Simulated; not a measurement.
# W2Se4 sheet: levels of theory, part 2 of 2

Aim: for W2Se4 sheet, compare levels of theory.

DFT LDA, spin-orbit coupling, plane waves, PAW, and further levels as typed in the inputs. Earlier steps stand in the parts before.

### Step 3. Single point: PBEsol with spin-orbit coupling

input.yaml

```yaml
crystal:
  lattice:
    - [3.282, 0.0, 0.0]
    - [-1.641, 2.8422953752, 0.0]
    - [0.0, 0.0, 27.821]
  atoms:
    - { symbol: Se, position: [0.6666666667, 0.3333333333, 0.3234966392] }
    - { symbol: W, position: [0.3333333333, 0.6666666667, 0.3835412099] }
    - { symbol: Se, position: [0.6666666667, 0.3333333333, 0.4435857805] }
    - { symbol: Se, position: [0.3333333333, 0.6666666667, 0.5564142195] }
    - { symbol: W, position: [0.6666666667, 0.3333333333, 0.6164587901] }
    - { symbol: Se, position: [0.3333333333, 0.6666666667, 0.6765033608] }
  periodic: [true, true, false]
scf:
  occupations: { method: gaussian, width: 0.01 }
  n_extra_bands: 8
output:
  eigenvalues: true
  eigenstates:
    kpoints:
      - [0.0, 0.0, 0.0]
      - [0.016667, 0.016667, 0.0]
      - [0.033333, 0.033333, 0.0]
      - [0.05, 0.05, 0.0]
      - [0.066667, 0.066667, 0.0]
      - [0.1, 0.1, 0.0]
      - [0.133333, 0.133333, 0.0]
      - [0.166667, 0.166667, 0.0]
      - [0.2, 0.2, 0.0]
      - [0.233333, 0.233333, 0.0]
      - [0.25, 0.25, 0.0]
      - [0.266667, 0.266667, 0.0]
      - [0.283333, 0.283333, 0.0]
      - [0.3, 0.3, 0.0]
      - [0.316667, 0.316667, 0.0]
      - [0.333333, 0.333333, 0.0]
      - [0.35, 0.35, 0.0]
      - [0.366667, 0.366667, 0.0]
      - [0.383333, 0.383333, 0.0]
      - [0.4, 0.4, 0.0]
      - [0.025, 0.0, 0.0]
      - [0.05, 0.0, 0.0]
      - [0.075, 0.0, 0.0]
      - [0.1, 0.0, 0.0]
      - [0.5, 0.0, 0.0]
    top_band: c8
    e_range: [-2.5, 3]
kpoints:
  mp_grid: { grid: [12, 12, 1] }
hamiltonian:
  xc: pbesol
  pseudopotentials: { kind: paw_fr }
magnetization:
  noncollinear: true
  spin_orbit: true
```

Launch:

```console
dft run input.yaml --threads 8 --pin off --max-ram 24576MiB --backend cpu --events-out ev --progress --plain --runs-dir out
```

The log of the run (excerpt; [...] marks lines left out):

```text
Warning: crystal.periodic: the lattice vector that does not repeat stood 0.000° off the slab's normal, 27.821 Å along it as the deck builds it. The run solves the slab on a vector along the normal, 43.442 Å long, with every atom where it was (on the deck's vector they left 18.00 Å outside [...]
Warning: RAYON_NUM_THREADS=8 ignored (pool sized by the plan → 8); use --threads N
[...]
scf.n_extra_bands = 8 over 92 filled bands (N_el = 92.0): the run solves 100 bands
[...]
Pseudopotentials: kind: paw_fr
Pseudopotential: Se, paw_fr, valence charge 16, recommended cutoff 420 eV (normal), Se.paw#standard-fr
Pseudopotential: W, paw_fr, valence charge 14, recommended cutoff 420 eV (normal), W.paw#standard-fr
Functional definition: PBEsol
[...]
non-collinear run that drives no moment, with spin-orbit: no starting moment large enough to seed its density (crystal.atoms[].spin), no starting occupations that ask for one, no magnetisation constraint and no magnetic field, so the semilocal B_xc is pinned to zero
Crystal: 6 atoms, lattice volume = 405.245 Å³
[...]
spin=Noncollinear: Resta preconditioning applied to the charge; magnetization (m_x, m_y, m_z) channels mix plain (no charge-response kernel on spin).
[...]
SCF iter  11: F=-42262.342032 eV  HF=-42262.342032 eV  |F-HF|=8.25e-9  |Δ(HF+E_count)|=   1.94e-7  Δρ=1.75e-6  dr2=1.32e-8  dr2_m=0.00e0 (ungated)  ethr=1.09e-10  |M|=0.00e0 ∫|m|=0.00e0 μB  |m|>n=0.0e0 m-floor=0.0e0 τ_xc=0.0e0  ⟨swp⟩=13.4  Hψ=4559  notcnv=0
[...]
NSCF: frozen V_eff on 25 k-points
SCF converged after 11 iterations
Magnetization: |M| = 0.0000 μB,  M = (+0.0000, +0.0000, +0.0000) μB
Absolute magnetization: 0.0000 μB (∫|m|)
  site 0: m = (+0.0000, +0.0000, +0.0000) μB, |m| = 0.0000 μB  (R = 1.04 Å)
  site 1: m = (+0.0000, +0.0000, +0.0000) μB, |m| = 0.0000 μB  (R = 1.04 Å)
  site 2: m = (+0.0000, +0.0000, +0.0000) μB, |m| = 0.0000 μB  (R = 1.04 Å)
  site 3: m = (+0.0000, +0.0000, +0.0000) μB, |m| = 0.0000 μB  (R = 1.04 Å)
  site 4: m = (+0.0000, +0.0000, +0.0000) μB, |m| = 0.0000 μB  (R = 1.04 Å)
  site 5: m = (+0.0000, +0.0000, +0.0000) μB, |m| = 0.0000 μB  (R = 1.04 Å)
Free energy (F): -42262.342032 eV
[...]
E sigma→0 (E₀):  -42262.342032 eV
Fermi energy:    -4.306339 eV
[...]
--- Band table (eV; the first three rows and the last of 19) ---
[...]
```

It took 51 s on 8 threads of AMD EPYC 9R14 (Zen 4), shared host; peak memory 4.6 GiB.

### Step 4. Single point: HSE06 with spin-orbit coupling, mesh 6×6×1

Changes to input.yaml since step 3:

```diff
@@ -48,5 +48,5 @@
 kpoints:
-  mp_grid: { grid: [12, 12, 1] }
+  mp_grid: { grid: [6, 6, 1] }
 hamiltonian:
-  xc: pbesol
+  xc: hse06
   pseudopotentials: { kind: paw_fr }
```

Launch:

```console
dft run input.yaml --threads 8 --pin off --max-ram 24576MiB --backend cpu --events-out ev --progress --plain --runs-dir out
```

The log of the run (excerpt; [...] marks lines left out):

```text
Warning: crystal.periodic: the lattice vector that does not repeat stood 0.000° off the slab's normal, 27.821 Å along it as the deck builds it. The run solves the slab on a vector along the normal, 43.442 Å long, with every atom where it was (on the deck's vector they left 18.00 Å outside [...]
Warning: RAYON_NUM_THREADS=8 ignored (pool sized by the plan → 8); use --threads N
[...]
scf.n_extra_bands = 8 over 92 filled bands (N_el = 92.0): the run solves 100 bands
[...]
[... 3 set-up lines as earlier in the session ...]
Functional definition: HSE06
[...]
non-collinear run that drives no moment, with spin-orbit: no starting moment large enough to seed its density (crystal.atoms[].spin), no starting occupations that ask for one, no magnetisation constraint and no magnetic field, so the semilocal B_xc is pinned to zero
Crystal: 6 atoms, lattice volume = 405.245 Å³
[...]
hybrid outer 2: dexx = +9.864e-6 eV, tail = 2.34e-7 eV, Δε = 5.12e-3 eV (about 2.83e-4 eV left of the loop's levels)
NSCF: frozen V_eff on 25 k-points
hybrid SCF converged: 2 outer / 11 inner (+8 warm-up), last move |dexx| = 9.86e-6 eV, tail = 2.34e-7 eV
Magnetization: |M| = 0.0000 μB,  M = (+0.0000, +0.0000, +0.0000) μB
Absolute magnetization: 0.0000 μB (∫|m|)
  site 0: m = (+0.0000, +0.0000, +0.0000) μB, |m| = 0.0000 μB  (R = 1.04 Å)
  site 1: m = (+0.0000, +0.0000, +0.0000) μB, |m| = 0.0000 μB  (R = 1.04 Å)
  site 2: m = (+0.0000, +0.0000, +0.0000) μB, |m| = 0.0000 μB  (R = 1.04 Å)
  site 3: m = (+0.0000, +0.0000, +0.0000) μB, |m| = 0.0000 μB  (R = 1.04 Å)
  site 4: m = (+0.0000, +0.0000, +0.0000) μB, |m| = 0.0000 μB  (R = 1.04 Å)
  site 5: m = (+0.0000, +0.0000, +0.0000) μB, |m| = 0.0000 μB  (R = 1.04 Å)
Free energy (F): -42666.129028 eV
Frozen-core exchange: fock
[...]
E sigma→0 (E₀):  -42666.129028 eV
Fermi energy:    -4.330340 eV
[...]
--- Band table (eV; the first three rows and the last of 7) ---
[...]
  the weakly bound empty levels are not read free of the cell's end (exact_exchange)
```

Run time: 28 min. Hardware: 8 threads of AMD EPYC 9R14 (Zen 4), shared host; peak memory 19 GiB.

### Step 5. Results

The summary covers parts 1 to 2.

```
step                            level   k mesh  energy (eV)  gap on the mesh (eV)    time
   2     LDA with spin-orbit coupling  12×12×1   -41844.081                  1.19    58 s
   3  PBEsol with spin-orbit coupling  12×12×1   -42262.342                  1.21    51 s
   4   HSE06 with spin-orbit coupling    6×6×1   -42666.129                  1.67  28 min
```

Totals of different systems or levels have different zeros; only balanced differences at one level mean anything.

What this shows: The rows set the runs side by side; convergence of the settings was not tested in this session.
